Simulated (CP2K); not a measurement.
# KLi (Lithium Potassium): PBE0/TZV2P-MOLOPT-PBE0-GTH (core potential)

What is the energy change on altering one bond length of KLi (Lithium Potassium) at PBE0/TZV2P-MOLOPT-PBE0-GTH (core potential)? 

The results are computed with CP2K 2026.2.

2 further runs of the same task are left out: 1 that didn't finish, 1 set aside as unsound or not needed.

## (1) Starting point

KLi: 2 atoms, total charge 0, spin state singlet. SMILES: `[Li][K]`. The bond length is the measured one.

Bond lengths: Li1–K2 3.270 Å.

## (2) The energy at PBE0/TZV2P-MOLOPT-PBE0-GTH (core potential)

The input, qs.inp:

```
&global
  project qs
  run_type ENERGY
  print_level MEDIUM
&end global

&force_eval
  method Quickstep
  &dft
    basis_set_file_name BASIS_MOLOPT_UZH
    basis_set_file_name BASIS_ADMM_UZH
    potential_file_name POTENTIAL_UZH
    &qs
      method GPW
      eps_default 1.0E-10
    &end qs
    &mgrid
      cutoff 400
      rel_cutoff 50
      ngrids 4
    &end mgrid
    ! isolated system
    &poisson
      periodic NONE
      poisson_solver MULTIPOLE
    &end poisson
    &scf
      scf_guess ATOMIC
      eps_scf 1.0E-06
      max_scf 30
      &ot
        minimizer DIIS
        preconditioner FULL_SINGLE_INVERSE
      &end ot
      &outer_scf
        eps_scf 1.0E-06
        max_scf 5
      &end outer_scf
    &end scf
    &xc
      &xc_functional
        &pbe
          scale_x 0.75
          scale_c 1.0
        &end pbe
      &end xc_functional
      &hf
        fraction 0.25
        &screening
          eps_schwarz 1.0E-09
        &end screening
        &memory
          max_memory 1050
        &end memory
      &end hf
    &end xc
    &auxiliary_density_matrix_method
      admm_type ADMMS
      exch_correction_func PBEX
    &end auxiliary_density_matrix_method
    &print
      &moments
        periodic F
        reference COM
        max_moment 1
      &end moments
      &mo_cubes
        nlumo 5
        nhomo -1
        write_cube F
      &end mo_cubes
      &hirshfeld OFF
      &end hirshfeld
    &end print
  &end dft
  ! structure
  &subsys
    ! box in angstrom
    &cell
      abc 9.4 9.4 12.7
      periodic NONE
    &end cell
    &coord
      SCALED T
      Li   0.50000000   0.50000000   0.37125984
      K    0.50000000   0.50000000   0.62874016
    &end coord
    &kind Li
      basis_set ORB TZV2P-MOLOPT-PBE0-GTH-q3
      basis_set AUX_FIT admm-tzp-q3
      potential GTH-PBE0-q3
    &end kind
    &kind K
      basis_set ORB TZV2P-MOLOPT-PBE0-GTH-q9
      basis_set AUX_FIT admm-tzp-q9
      potential GTH-PBE0-q9
    &end kind
  &end subsys
&end force_eval
```

On the command line:

```bash
$ OMP_NUM_THREADS=1 cp2k.psmp -i qs.inp -o qs.out
```

What it wrote:

```text
CP2K| version string:                                       CP2K version 2026.2
[...]
 GLOBAL| Method name                                                        CP2K
[...]
 GLOBAL| Run type                                                         ENERGY
[...]
 DFT| Spin restricted Kohn-Sham (RKS) calculation                            RKS
 DFT| Multiplicity                                                             1
[...]
 DFT| Charge                                                                   0
[...]
 FUNCTIONAL| PBE:
 QS| Method:                                                                 GPW
[...]
 QS| Density cutoff [a.u.]:                                                200.0
[...]
 QS| Relative density cutoff [a.u.]:                                        25.0
[...]
                             - Atoms:                                          2
[...]
                             - Spherical basis functions:                     38
[...]
 Number of electrons:                                                         12
[...]
     1 OT DIIS     0.80E-01    4.0     0.53082475       -32.1216759102 -3.21E+01
[...]
    19 OT DIIS     0.80E-01    4.4     0.00000084       -34.9323619728 -8.06E-12
  *** SCF run converged in    19 steps ***
[...]
  Overlap energy of the core charge distribution:               0.00000000000000
  Self energy of the core charge distribution:                -64.56856229883107
  Core Hamiltonian energy:                                     13.70669586315499
  Hartree energy:                                              21.81823696004605
  Exchange-correlation energy:                                 -4.43629978833703
  Hartree-Fock Exchange energy:                                -1.45243270886647
  Total energy:                                               -34.93236197283353
[...]
                     Mulliken Population Analysis
 #  Atom  Element  Kind  Atomic population                           Net charge
       1     Li       1          3.043820                             -0.043820
       2     K        2          8.956180                              0.043820
 # Total charge                             12.000000                  0.000000
[...]
  Dipole moment [Debye]
    X=  0.4281492E-06 Y= -0.2927614E-05 Z=  0.2308310E+01  Total=      2.3083099
[...]
 HOMO - LUMO gap [eV] :    2.234340
 ENERGY| Total FORCE_EVAL ( QS ) energy [hartree]            -34.932361972833533
[...]
```

Wall time 3.2 min (1 thread of Intel Xeon Platinum 8375C at 2.90GHz (Ice Lake), shared host); peak memory 1.1 GiB.

## (3) The distorted shape at the same level

The input, mol.inp:

```
&GLOBAL
  PROJECT_NAME mol
  RUN_TYPE ENERGY
  PRINT_LEVEL MEDIUM
&END GLOBAL
&FORCE_EVAL
  METHOD QUICKSTEP
  &DFT
    BASIS_SET_FILE_NAME BASIS_MOLOPT_UZH
    BASIS_SET_FILE_NAME BASIS_ADMM_UZH
    POTENTIAL_FILE_NAME POTENTIAL_UZH
    CHARGE 0
    MULTIPLICITY 1
    ! Quickstep
    &QS
      METHOD GPW
      EPS_DEFAULT 1.0E-10
    &END QS
    &MGRID
      CUTOFF 400
      REL_CUTOFF 50
      NGRIDS 4
    &END MGRID
    ! no periodic images
    &POISSON
      PERIODIC NONE
      POISSON_SOLVER MULTIPOLE
    &END POISSON
    &SCF
      SCF_GUESS ATOMIC
      EPS_SCF 1.0E-06
      MAX_SCF 80
      ADDED_MOS 5
      &DIAGONALIZATION
        ALGORITHM STANDARD
      &END DIAGONALIZATION
      &MIXING
        METHOD DIRECT_P_MIXING
        ALPHA 0.4
      &END MIXING
    &END SCF
    ! functional
    &XC
      &XC_FUNCTIONAL
        &PBE
          SCALE_X 0.75
          SCALE_C 1.0
        &END PBE
      &END XC_FUNCTIONAL
      ! exact exchange
      &HF
        FRACTION 0.25
        &SCREENING
          EPS_SCHWARZ 1.0E-09
          SCREEN_ON_INITIAL_P F
        &END SCREENING
        &INTERACTION_POTENTIAL
          POTENTIAL_TYPE COULOMB
        &END INTERACTION_POTENTIAL
        &MEMORY
          MAX_MEMORY 1050
        &END MEMORY
      &END HF
    &END XC
    &AUXILIARY_DENSITY_MATRIX_METHOD
      ADMM_TYPE ADMMS
      EXCH_CORRECTION_FUNC PBEX
    &END AUXILIARY_DENSITY_MATRIX_METHOD
    &PRINT
      &MOMENTS
        PERIODIC F
        REFERENCE COM
        MAX_MOMENT 1
      &END MOMENTS
      &MO ON
        ENERGIES T
        OCCUPATION_NUMBERS T
        NDIGITS 6
        &EACH
          QS_SCF 0
        &END EACH
        ADD_LAST NUMERIC
      &END MO
      &HIRSHFELD OFF
      &END HIRSHFELD
    &END PRINT
  &END DFT
  &SUBSYS
    &CELL
      ABC [angstrom] 9.4 9.4 13.7
      PERIODIC NONE
    &END CELL
    &COORD
      Li     0.000000     0.000000    -0.981000
      K      0.000000     0.000000     3.270000
    &END COORD
    &TOPOLOGY
      &CENTER_COORDINATES
      &END CENTER_COORDINATES
    &END TOPOLOGY
    &KIND Li
      BASIS_SET ORB TZV2P-MOLOPT-PBE0-GTH-q3
      BASIS_SET AUX_FIT admm-tzp-q3
      POTENTIAL GTH-PBE0-q3
    &END KIND
    &KIND K
      BASIS_SET ORB TZV2P-MOLOPT-PBE0-GTH-q9
      BASIS_SET AUX_FIT admm-tzp-q9
      POTENTIAL GTH-PBE0-q9
    &END KIND
  &END SUBSYS
&END FORCE_EVAL
```

On the command line:

```bash
$ OMP_NUM_THREADS=1 cp2k.psmp -i mol.inp > mol.out 2>&1
```

What it wrote:

```text
CP2K| version string:                                       CP2K version 2026.2
[...]
 GLOBAL| Method name                                                        CP2K
[...]
 GLOBAL| Run type                                                         ENERGY
[...]
 DFT| Spin restricted Kohn-Sham (RKS) calculation                            RKS
 DFT| Multiplicity                                                             1
[...]
 DFT| Charge                                                                   0
[...]
 FUNCTIONAL| PBE:
 QS| Method:                                                                 GPW
[...]
 QS| Density cutoff [a.u.]:                                                200.0
[...]
 QS| Relative density cutoff [a.u.]:                                        25.0
[...]
                             - Atoms:                                          2
[...]
                             - Spherical basis functions:                     38
[...]
 Number of electrons:                                                         12
[...]
     1 P_Mix/Diag. 0.40E+00    5.8     1.35166963       -32.0080844677 -3.20E+01
[...]
    17 DIIS/Diag.  0.14E-06    4.3     0.00000069       -34.9148038529 -1.66E-12
  *** SCF run converged in    17 steps ***
[...]
  Overlap energy of the core charge distribution:               0.00000000000000
  Self energy of the core charge distribution:                -64.56856229883107
  Core Hamiltonian energy:                                     13.67036121309463
  Hartree energy:                                              21.84278606319250
  Exchange-correlation energy:                                 -4.40681844130444
  Hartree-Fock Exchange energy:                                -1.45257038901166
  Total energy:                                               -34.91480385286003
[...]
                     Mulliken Population Analysis
 #  Atom  Element  Kind  Atomic population                           Net charge
       1     Li       1          2.965066                              0.034934
       2     K        2          9.034934                             -0.034934
 # Total charge                             12.000000                  0.000000
[...]
  Dipole moment [Debye]
    X= -0.2260056E-07 Y=  0.1135563E-06 Z=  0.2163848E+01  Total=      2.1638483
 ENERGY| Total FORCE_EVAL ( QS ) energy [hartree]            -34.914803852860032
[...]
```

Wall time 86 s (1 thread of Intel Xeon Platinum 8375C at 2.90GHz (Ice Lake), shared host); peak memory 1.2 GiB.

## (4) Summary of results

At PBE0/TZV2P-MOLOPT-PBE0-GTH (core potential):

```
                                                          quantity         value
                                         first shape: total energy  -34.93236 Eh
                                        first shape: dipole moment        2.31 D
                                          first shape: HOMO energy      -3.30 eV
                                          first shape: LUMO energy      -1.06 eV
                                        first shape: HOMO–LUMO gap       2.23 eV
                                     distorted shape: total energy  -34.91480 Eh
                                    distorted shape: dipole moment        2.16 D
                                      distorted shape: HOMO energy      -3.06 eV
                                      distorted shape: LUMO energy      -1.44 eV
                                    distorted shape: HOMO–LUMO gap       1.62 eV
energy change with the Li1–K2 bond stretched from 3.270 to 4.251 Å      0.478 eV
```

With the Li1–K2 bond stretched from 3.270 to 4.251 Å the energy rises by 0.48 eV (11.0 kcal/mol). The first shape isn't relaxed at this level, so the change isn't measured from a minimum.
